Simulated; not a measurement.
This script for a rigid scan of one bond length of C₂H₅BrSi, SMILES C=C([SiH3])Br with the DFT code, driven from Python holds a mistake.

Script `c2h5brsi.py`:
```python
"""Potential curve of C2H5BrSi along one bond."""

import warnings

import dft as az
import numpy as np

warnings.simplefilter("ignore", az.DeckWarning)

geometry_ang = [
    ("C", [-0.4421, 1.3505, -0.5119]),
    ("C", [-0.1922, 0.0883, -0.6203]),
    ("Si", [0.3947, -0.944, 0.7703]),
    ("Br", [-0.3021, -0.8064, -2.2567]),
    ("H", [-0.8471, 1.9497, -1.3999]),
    ("H", [-0.3921, 1.9624, 0.4061]),
    ("H", [1.8004, -1.4944, 0.4841]),
    ("H", [-0.4687, -2.0502, 1.0529]),
    ("H", [0.5377, -0.1022, 2.0583]),
]
molecule = az.Crystal.molecule()
for symbol, xyz in geometry_ang:
    molecule = molecule.atom(symbol, xyz)

symbols = [site.symbol for site in molecule.cartesian_sites]
start = np.array([site.position_ang for site in molecule.cartesian_sites])
axis = (start[6] - start[2]) / np.linalg.norm(start[6] - start[2])
moving = [6]
lengths, energies = [1.31, 1.41, 1.54, 1.69, 1.92, 2.3, 2.77, 3.38], []
for length in lengths:
    xyz = start.copy()
    xyz[moving] += (length - np.linalg.norm(start[6] - start[2])) * axis
    point = az.Crystal.molecule()
    for symbol, xyz in zip(symbols, xyz):
        point = point.atom(symbol, xyz.tolist())
    model = (
        point.calculation()
        .basis(gaussian="def2-SVP")
        .functional("r2scan0")
        .basis(500)
        .spin("collinear")
    )
    rep = model.run().report
    energies.append(rep["free_energy_ev"])
    print(f"r = {length:6.3f} A  E = {energies[-1]:.5f} eV  <S^2> = {abs(rep['mean_field']['state']['spin_squared']):.3f}")

print("energy above the lowest point (eV):", [round(e - min(energies), 3) for e in energies])
```

```console
$ python c2h5brsi.py
Traceback (most recent call last):
  File "c2h5brsi.py", line 43, in <module>
    rep = model.run().report
          ~~~~~~~~~^^
  ...
dft.RefusalError: invalid value for `basis.gaussian`: such a run doesn't read basis.ecutwfc; remove what it names
```
(Library frames cut from the traceback.)

Why does it end like this?

The fault: a plane-wave cutoff beside a Gaussian basis. The correction:

```diff
--- before
+++ after
@@ -39,3 +39,2 @@
         .functional("r2scan0")
-        .basis(500)
         .spin("collinear")
```

The mended script runs so:

```console
$ python c2h5brsi.py
r =  1.310 A  E = -80062.70804 eV  <S^2> = 0.000
r =  1.410 A  E = -80063.02727 eV  <S^2> = 0.000
r =  1.540 A  E = -80063.06732 eV  <S^2> = 0.000
r =  1.690 A  E = -80062.80688 eV  <S^2> = 0.000
r =  1.920 A  E = -80062.11826 eV  <S^2> = 0.000
r =  2.300 A  E = -80060.82880 eV  <S^2> = 0.000
r =  2.770 A  E = -80059.80029 eV  <S^2> = 0.613
r =  3.380 A  E = -80059.34383 eV  <S^2> = 0.894
energy above the lowest point (eV): [0.359, 0.04, 0.0, 0.26, 0.949, 2.239, 3.267, 3.723]
```

Reading the output:
- Total energies depend on the basis set; only differences at equal settings carry meaning.
- The rest of the molecule is held rigid at a force-field or estimated start geometry, and the basis set is modest; single-reference methods fail as a bond breaks.
- The expectation value of S² is noticeably off S(S+1) in at least one run, so that state is spin-contaminated.
- The whole script took 110 s on 1 thread of Intel(R) Xeon(R) Platinum 8488C (Sapphire Rapids) (shared host), peak memory 0.48 GiB.

(Lines on the test bed's own set-up are left out of the output.)
